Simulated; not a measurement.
**TeW: a scan of the volume**

This session on TeW sets out to follow the energy without spin against volume.

Computed with an electronic-structure code (DFT PBEsol, scalar-relativistic, plane waves, PAW, unless a step's input says otherwise).

2 further runs of the same task are left out: 2 set aside as unsound or not needed. Runs told in other sessions of the task aren't counted.

## Step 1: The starting structure

The structure is cubic, space group F-43m (No. 216). Conventional cell: a = 6.048 Å, b = 6.048 Å, c = 6.048 Å, α = 90.00°, β = 90.00°, γ = 90.00°. W (site symmetry -43m) is surrounded by 4 Te at 2.62 Å. Te (site symmetry -43m) has 4 W at 2.62 Å in its first shell of neighbours.

Structure file:

```xyz
2
Lattice="0.0000 3.0242 3.0242 3.0242 0.0000 3.0242 3.0242 3.0242 0.0000" Properties=species:S:1:pos:R:3 pbc="T T T"
W     0.0000    0.0000    0.0000
Te    1.5121    1.5121    1.5121
```

It is the result of an earlier relaxation at this level (volume 27.66 Å³/atom; gap on the mesh: none (metal), site moments up to 0.9 μB).

The structure is invented: a known structure type filled with these elements, not a reported compound.

## Step 2: V/V0 = 0.8, start: no spin polarisation

Input file input.yaml:

```yaml
crystal:
  lattice:
    - [0.0, 2.8073967818, 2.8073967818]
    - [2.8073967818, 0.0, 2.8073967818]
    - [2.8073967818, 2.8073967818, 0.0]
  atoms:
    - { symbol: W, position: [0.0, 0.0, 0.0] }
    - { symbol: Te, position: [0.25, 0.25, 0.25] }
basis:
  ecutwfc: 420
kpoints:
  mp_grid: { grid: [12, 12, 12] }
hamiltonian:
  xc: pbesol
scf:
  occupations: { method: gaussian, width: 0.1 }
  lower_state_search: "off"
output:
  forces: true
  stress: true
  eigenvalues: true
```

The run is started by

```bash
$ dft run input.yaml --threads 1 --pin off --max-ram 2560MiB --backend cpu --events-out ev --progress --plain --runs-dir out
```

Output, cut to the lines that bear on the results:

```text
Warning: RAYON_NUM_THREADS=1 ignored (pool sized by the plan → 1); use --threads N
[...]
Pseudopotentials: kind: paw
Pseudopotential: W, paw, valence charge 14, recommended cutoff 420 eV (normal), W.paw
Pseudopotential: Te, paw, valence charge 16, recommended cutoff 420 eV (normal), Te.paw
Functional definition: PBEsol
[...]
Crystal: 2 atoms, lattice volume = 44.253 Å³
Basis set: ecut = 420 eV, 893 PW (Γ), exchange–correlation on 54×54×54 points (8 copies of the dense FFT grid, shifted against one another)
Bands: 19, of which v1, the nominal top of the filled ones, is band 15 counted from 1 (14 counted from 0)
Symmetry: 24 space group operations
Space group: F-43m (ITA 216), of the structure as read, at distance tolerance 3.5e-5 Å
k-points: 72 of 1728 (time reversal used)
[...]
SCF iter   1: F=—  HF=-17153.999272 eV  |F-HF|=—  |Δ(HF+E_count)|=         —  Δρ=7.29e-3  dr2=2.34e-2  ethr=1.77e-3  ⟨swp⟩=5.9  Hψ=7855  notcnv=0
[...]
SCF iter   7: F=-17153.994154 eV  HF=-17153.994154 eV  |F-HF|=8.20e-9  |Δ(HF+E_count)|=   1.75e-7  Δρ=4.95e-6  dr2=1.49e-8  ethr=3.33e-10  ⟨swp⟩=6.2  Hψ=5550  notcnv=0
[...]
SCF converged after 7 iterations
Free energy (F): -17153.994154 eV
[...]
E sigma→0 (E₀):  -17153.986541 eV
Entropy (-TS):   -0.015224 eV (-7.612 meV/atom)
Fermi energy:    15.092064 eV
[...]
--- Forces (eV/Å), atoms counted from 1 ---
  atom   1  W      0.00000000    -0.00000000     0.00000000
  atom   2  Te    -0.00000000     0.00000000    -0.00000000
[...]
--- Stress (GPa, compression-positive) ---
       35.603342      -0.000000       0.000000
        0.000000      35.603342      -0.000000
        0.000000      -0.000000      35.603342
  P = ⅓ Tr σ = 35.6033 GPa (356.033 kbar)
--- Band table (eV; the first three rows and the last of 72) ---
  k-point 0: bands = ["-58.0686", "-23.0260", "-23.0260", "-23.0260", "-22.2562", "-22.2562", "-21.8012", "-21.8012", "-21.8012", "1.0444", "10.3575", "10.3575", "10.3575", "14.6341", "14.6341", "17.7503", "20.9316", "20.9316", "20.9316"]
[...]
```

Run time: 6.2 s. Hardware: 1 thread of Arm Neoverse V1, shared host; peak memory 0.35 GiB.

Read-out: -8576.9933 eV/atom at zero smearing, pressure 35.60 GPa and no gap on the mesh.

## Step 3: V/V0 = 0.86, start: no spin polarisation

input.yaml, as its differences from that of step 2:

```diff
@@ -2,5 +2,5 @@
   lattice:
-    - [0.0, 2.8073967818, 2.8073967818]
-    - [2.8073967818, 0.0, 2.8073967818]
-    - [2.8073967818, 2.8073967818, 0.0]
+    - [0.0, 2.8758967221, 2.8758967221]
+    - [2.8758967221, 0.0, 2.8758967221]
+    - [2.8758967221, 2.8758967221, 0.0]
   atoms:
```

The run is started by

```bash
$ dft run input.yaml --threads 1 --pin off --max-ram 2560MiB --backend cpu --events-out ev --progress --plain --runs-dir out
```

Output, cut to the lines that bear on the results:

```text
[...]
SCF converged after 7 iterations
Free energy (F): -17154.561903 eV
[...]
E sigma→0 (E₀):  -17154.553217 eV
Entropy (-TS):   -0.017373 eV (-8.686 meV/atom)
Fermi energy:    13.793492 eV
[...]
--- Forces (eV/Å), atoms counted from 1 ---
  atom   1  W      0.00000000    -0.00000000     0.00000000
  atom   2  Te    -0.00000000    -0.00000000     0.00000000
[...]
--- Stress (GPa, compression-positive) ---
       20.078147      -0.000000       0.000000
       -0.000000      20.078147      -0.000000
        0.000000      -0.000000      20.078147
  P = ⅓ Tr σ = 20.0781 GPa (200.781 kbar)
--- Band table (eV; the first three rows and the last of 72) ---
  k-point 0: bands = ["-59.5256", "-24.2625", "-24.2625", "-24.2625", "-23.5156", "-23.5156", "-23.2161", "-23.2161", "-23.2161", "0.1067", "9.2799", "9.2799", "9.2799", "13.3880", "13.3880", "16.0963", "19.3143", "19.3143", "19.3143"]
[...]
```

Run time: 6.2 s. Hardware: 1 thread of Arm Neoverse V1, shared host; peak memory 0.36 GiB.

This run gives -8577.2766 eV/atom at zero smearing, pressure 20.08 GPa and no gap on the mesh.

## Step 4: V/V0 = 0.92, start: no spin polarisation

input.yaml, as its differences from that of step 3:

```diff
@@ -2,5 +2,5 @@
   lattice:
-    - [0.0, 2.8758967221, 2.8758967221]
-    - [2.8758967221, 0.0, 2.8758967221]
-    - [2.8758967221, 2.8758967221, 0.0]
+    - [0.0, 2.9412802799, 2.9412802799]
+    - [2.9412802799, 0.0, 2.9412802799]
+    - [2.9412802799, 2.9412802799, 0.0]
   atoms:
```

The run is started by

```bash
$ dft run input.yaml --threads 1 --pin off --max-ram 2560MiB --backend cpu --events-out ev --progress --plain --runs-dir out
```

Output, cut to the lines that bear on the results:

```text
Warning: RAYON_NUM_THREADS=1 ignored (pool sized by the plan → 1); use --threads N
[...]
[... 4 set-up lines as earlier in the session ...]
[...]
Crystal: 2 atoms, lattice volume = 50.891 Å³
Basis set: ecut = 420 eV, 965 PW (Γ), exchange–correlation on 60×60×60 points (8 copies of the dense FFT grid, shifted against one another)
Bands: 19, of which v1, the nominal top of the filled ones, is band 15 counted from 1 (14 counted from 0)
[... 1 set-up line as earlier in the session ...]
Space group: F-43m (ITA 216), of the structure as read, at distance tolerance 3.7e-5 Å
k-points: 72 of 1728 (time reversal used)
[...]
SCF iter   1: F=—  HF=-17154.857427 eV  |F-HF|=—  |Δ(HF+E_count)|=         —  Δρ=5.67e-3  dr2=7.40e-3  ethr=1.77e-3  ⟨swp⟩=5.7  Hψ=7619  notcnv=0
[...]
SCF iter   7: F=-17154.856289 eV  HF=-17154.856289 eV  |F-HF|=4.82e-9  |Δ(HF+E_count)|=   1.30e-7  Δρ=3.34e-6  dr2=7.48e-9  ethr=3.33e-10  ⟨swp⟩=5.8  Hψ=5515  notcnv=0
[...]
SCF converged after 7 iterations
Free energy (F): -17154.856289 eV
[...]
E sigma→0 (E₀):  -17154.846676 eV
Entropy (-TS):   -0.019226 eV (-9.613 meV/atom)
Fermi energy:    12.655562 eV
[...]
--- Forces (eV/Å), atoms counted from 1 ---
  atom   1  W      0.00000000    -0.00000000     0.00000000
  atom   2  Te    -0.00000000     0.00000000    -0.00000000
[...]
--- Stress (GPa, compression-positive) ---
        8.957042       0.000000       0.000000
       -0.000000       8.957042      -0.000000
        0.000000      -0.000000       8.957042
  P = ⅓ Tr σ = 8.9570 GPa (89.570 kbar)
--- Band table (eV; the first three rows and the last of 72) ---
  k-point 0: bands = ["-60.8073", "-25.3830", "-25.3830", "-25.3830", "-24.6308", "-24.6308", "-24.4391", "-24.4391", "-24.4391", "-0.7118", "8.3413", "8.3413", "8.3413", "12.2948", "12.2948", "14.6293", "17.8440", "17.8440", "17.8440"]
[...]
```

Wall time 6.3 s (1 thread of Arm Neoverse V1, shared host); peak memory 0.37 GiB.

Read-out: -8577.4233 eV/atom at zero smearing, pressure 8.96 GPa and no gap on the mesh.

## Step 5: V/V0 = 0.96, start: no spin polarisation

input.yaml, as its differences from that of step 4:

```diff
@@ -2,5 +2,5 @@
   lattice:
-    - [0.0, 2.9412802799, 2.9412802799]
-    - [2.9412802799, 0.0, 2.9412802799]
-    - [2.9412802799, 2.9412802799, 0.0]
+    - [0.0, 2.9833042472, 2.9833042472]
+    - [2.9833042472, 0.0, 2.9833042472]
+    - [2.9833042472, 2.9833042472, 0.0]
   atoms:
```

The run is started by

```bash
$ dft run input.yaml --threads 1 --pin off --max-ram 2560MiB --backend cpu --events-out ev --progress --plain --runs-dir out
```

Output, cut to the lines that bear on the results:

```text
Warning: RAYON_NUM_THREADS=1 ignored (pool sized by the plan → 1); use --threads N
[...]
[... 4 set-up lines as earlier in the session ...]
[...]
Crystal: 2 atoms, lattice volume = 53.103 Å³
Basis set: ecut = 420 eV, 1037 PW (Γ), exchange–correlation on 60×60×60 points (8 copies of the dense FFT grid, shifted against one another)
Bands: 19, of which v1, the nominal top of the filled ones, is band 15 counted from 1 (14 counted from 0)
[... 1 set-up line as earlier in the session ...]
Space group: F-43m (ITA 216), of the structure as read, at distance tolerance 3.8e-5 Å
k-points: 72 of 1728 (time reversal used)
[...]
SCF iter   1: F=—  HF=-17154.940518 eV  |F-HF|=—  |Δ(HF+E_count)|=         —  Δρ=5.44e-3  dr2=5.89e-3  ethr=1.77e-3  ⟨swp⟩=5.7  Hψ=7578  notcnv=0
[...]
SCF iter   7: F=-17154.939823 eV  HF=-17154.939823 eV  |F-HF|=1.17e-8  |Δ(HF+E_count)|=   1.82e-7  Δρ=4.09e-6  dr2=9.95e-9  ethr=3.33e-10  ⟨swp⟩=6.0  Hψ=5606  notcnv=0
[...]
SCF converged after 7 iterations
Free energy (F): -17154.939823 eV
[...]
E sigma→0 (E₀):  -17154.929619 eV
Entropy (-TS):   -0.020409 eV (-10.205 meV/atom)
Fermi energy:    11.972667 eV
[...]
--- Forces (eV/Å), atoms counted from 1 ---
  atom   1  W      0.00000000     0.00000000    -0.00000000
  atom   2  Te    -0.00000000     0.00000000     0.00000000
[...]
--- Stress (GPa, compression-positive) ---
        3.347087       0.000000       0.000000
       -0.000000       3.347087      -0.000000
        0.000000      -0.000000       3.347087
  P = ⅓ Tr σ = 3.3471 GPa (33.471 kbar)
--- Band table (eV; the first three rows and the last of 72) ---
  k-point 0: bands = ["-61.5779", "-26.0726", "-26.0726", "-26.0726", "-25.3051", "-25.3051", "-25.1645", "-25.1645", "-25.1645", "-1.2027", "7.7803", "7.7803", "7.7803", "11.6375", "11.6375", "13.7399", "16.9326", "16.9326", "16.9326"]
[...]
```

It took 6.6 s on 1 thread of Arm Neoverse V1, shared host; peak memory 0.37 GiB.

Read-out: -8577.4648 eV/atom at zero smearing, pressure 3.35 GPa and no gap on the mesh.

## Step 6: V/V0 = 1.04, start: no spin polarisation

input.yaml, as its differences from that of step 5:

```diff
@@ -2,5 +2,5 @@
   lattice:
-    - [0.0, 2.9833042472, 2.9833042472]
-    - [2.9833042472, 0.0, 2.9833042472]
-    - [2.9833042472, 2.9833042472, 0.0]
+    - [0.0, 3.0639728675, 3.0639728675]
+    - [3.0639728675, 0.0, 3.0639728675]
+    - [3.0639728675, 3.0639728675, 0.0]
   atoms:
```

The run is started by

```bash
$ dft run input.yaml --threads 1 --pin off --max-ram 2560MiB --backend cpu --events-out ev --progress --plain --runs-dir out
```

Output, cut to the lines that bear on the results:

```text
[...]
SCF converged after 6 iterations
Free energy (F): -17154.912345 eV
[...]
E sigma→0 (E₀):  -17154.900835 eV
Entropy (-TS):   -0.023019 eV (-11.510 meV/atom)
Fermi energy:    10.758289 eV
[...]
--- Forces (eV/Å), atoms counted from 1 ---
  atom   1  W      0.00000000     0.00000000    -0.00000000
  atom   2  Te    -0.00000000     0.00000000    -0.00000000
[...]
--- Stress (GPa, compression-positive) ---
       -4.734372      -0.000000       0.000000
       -0.000000      -4.734372      -0.000000
        0.000000      -0.000000      -4.734372
  P = ⅓ Tr σ = -4.7344 GPa (-47.344 kbar)
--- Band table (eV; the first three rows and the last of 72) ---
  k-point 0: bands = ["-62.9480", "-27.3279", "-27.3279", "-27.3279", "-26.5120", "-26.5120", "-26.4372", "-26.4372", "-26.4372", "-2.0765", "6.7879", "6.7879", "6.7879", "10.4665", "10.4665", "12.1430", "15.2589", "15.2589", "15.2589"]
[...]
```

Wall time 7 s (1 thread of Arm Neoverse V1, shared host); peak memory 0.38 GiB.

Result: -8577.4504 eV/atom at zero smearing, pressure -4.73 GPa and no gap on the mesh.

## Step 7: V/V0 = 1.1, start: no spin polarisation

input.yaml, as its differences from that of step 6:

```diff
@@ -2,5 +2,5 @@
   lattice:
-    - [0.0, 3.0639728675, 3.0639728675]
-    - [3.0639728675, 0.0, 3.0639728675]
-    - [3.0639728675, 3.0639728675, 0.0]
+    - [0.0, 3.1217972745, 3.1217972745]
+    - [3.1217972745, 0.0, 3.1217972745]
+    - [3.1217972745, 3.1217972745, 0.0]
   atoms:
```

The run is started by

```bash
$ dft run input.yaml --threads 1 --pin off --max-ram 2560MiB --backend cpu --events-out ev --progress --plain --runs-dir out
```

Output, cut to the lines that bear on the results:

```text
Warning: RAYON_NUM_THREADS=1 ignored (pool sized by the plan → 1); use --threads N
[...]
[... 4 set-up lines as earlier in the session ...]
[...]
Crystal: 2 atoms, lattice volume = 60.848 Å³
Basis set: ecut = 420 eV, 1243 PW (Γ), exchange–correlation on 60×60×60 points (8 copies of the dense FFT grid, shifted against one another)
Bands: 19, of which v1, the nominal top of the filled ones, is band 15 counted from 1 (14 counted from 0)
[... 1 set-up line as earlier in the session ...]
Space group: F-43m (ITA 216), of the structure as read, at distance tolerance 3.9e-5 Å
k-points: 72 of 1728 (time reversal used)
[...]
SCF iter   1: F=—  HF=-17154.769930 eV  |F-HF|=—  |Δ(HF+E_count)|=         —  Δρ=4.90e-3  dr2=5.32e-3  ethr=1.77e-3  ⟨swp⟩=5.9  Hψ=7533  notcnv=0
[...]
SCF iter   6: F=-17154.769859 eV  HF=-17154.769859 eV  |F-HF|=3.51e-8  |Δ(HF+E_count)|=   6.04e-7  Δρ=8.39e-6  dr2=5.01e-8  ethr=3.33e-10  ⟨swp⟩=5.6  Hψ=7031  notcnv=0
[...]
SCF converged after 6 iterations
Free energy (F): -17154.769859 eV
[...]
E sigma→0 (E₀):  -17154.757250 eV
Entropy (-TS):   -0.025217 eV (-12.609 meV/atom)
Fermi energy:    9.958462 eV
[...]
--- Forces (eV/Å), atoms counted from 1 ---
  atom   1  W      0.00000000    -0.00000000     0.00000000
  atom   2  Te    -0.00000000     0.00000000     0.00000000
[...]
--- Stress (GPa, compression-positive) ---
       -8.786620      -0.000000       0.000000
       -0.000000      -8.786620      -0.000000
        0.000000      -0.000000      -8.786620
  P = ⅓ Tr σ = -8.7866 GPa (-87.866 kbar)
--- Band table (eV; the first three rows and the last of 72) ---
  k-point 0: bands = ["-63.8485", "-28.1714", "-28.1714", "-28.1714", "-27.3099", "-27.3099", "-27.2636", "-27.2636", "-27.2636", "-2.6532", "6.1385", "6.1385", "6.1385", "9.6939", "9.6939", "11.0825", "14.1274", "14.1274", "14.1274"]
[...]
```

Run time: 8.6 s. Hardware: 1 thread of Arm Neoverse V1, shared host; peak memory 0.38 GiB.

Read-out: -8577.3786 eV/atom at zero smearing, pressure -8.79 GPa and no gap on the mesh.

## Step 8: V/V0 = 1.18, start: no spin polarisation

input.yaml, as its differences from that of step 7:

```diff
@@ -2,5 +2,5 @@
   lattice:
-    - [0.0, 3.1217972745, 3.1217972745]
-    - [3.1217972745, 0.0, 3.1217972745]
-    - [3.1217972745, 3.1217972745, 0.0]
+    - [0.0, 3.1957132586, 3.1957132586]
+    - [3.1957132586, 0.0, 3.1957132586]
+    - [3.1957132586, 3.1957132586, 0.0]
   atoms:
```

The run is started by

```bash
$ dft run input.yaml --threads 1 --pin off --max-ram 2560MiB --backend cpu --events-out ev --progress --plain --runs-dir out
```

Output, cut to the lines that bear on the results:

```text
[...]
SCF converged after 6 iterations
Free energy (F): -17154.473838 eV
[...]
E sigma→0 (E₀):  -17154.459677 eV
Entropy (-TS):   -0.028321 eV (-14.160 meV/atom)
Fermi energy:    9.013170 eV
[...]
--- Forces (eV/Å), atoms counted from 1 ---
  atom   1  W      0.00000000    -0.00000000     0.00000000
  atom   2  Te    -0.00000000     0.00000000     0.00000000
[...]
--- Stress (GPa, compression-positive) ---
      -12.355308      -0.000000       0.000000
       -0.000000     -12.355308      -0.000000
        0.000000      -0.000000     -12.355308
  P = ⅓ Tr σ = -12.3553 GPa (-123.553 kbar)
--- Band table (eV; the first three rows and the last of 72) ---
  k-point 0: bands = ["-64.9087", "-29.1799", "-29.1799", "-29.1799", "-28.2532", "-28.2532", "-28.2287", "-28.2287", "-28.2287", "-3.3370", "5.3764", "5.3764", "5.3764", "8.7794", "8.7794", "9.8234", "12.7725", "12.7725", "12.7725"]
[...]
```

Wall time 8.8 s (1 thread of Arm Neoverse V1, shared host); peak memory 0.39 GiB.

Result: -8577.2298 eV/atom at zero smearing, pressure -12.36 GPa and no gap on the mesh.

## Step 9: The sweep of the volume side by side

The cell is scaled evenly at fixed fractional positions; V0 is the volume of the base cell. Start: no spin polarisation.

```csv
V/V0,energy above the lowest (meV/atom),pressure (GPa)
0.80,478,35.6
0.86,195,20.1
0.92,48.2,9.0
0.96,6.71,3.3
1.00,0.00,-1.1
1.04,21.1,-4.7
1.10,92.9,-8.8
1.18,242,-12.4
```

## Step 10: Summary of results

| quantity | value |
| --- | --- |
| lowest point, start “no spin polarisation” | V/V0 = 1.00 |

For the start “no spin polarisation” the lowest point lies at V/V0 = 1.00. The pressure passes through zero near V/V0 = 0.990, about 27.38 Å³/atom. The base cell is magnetic, so this curve without spin is not the ground state's. Spin-orbit coupling is left out for Te, W.
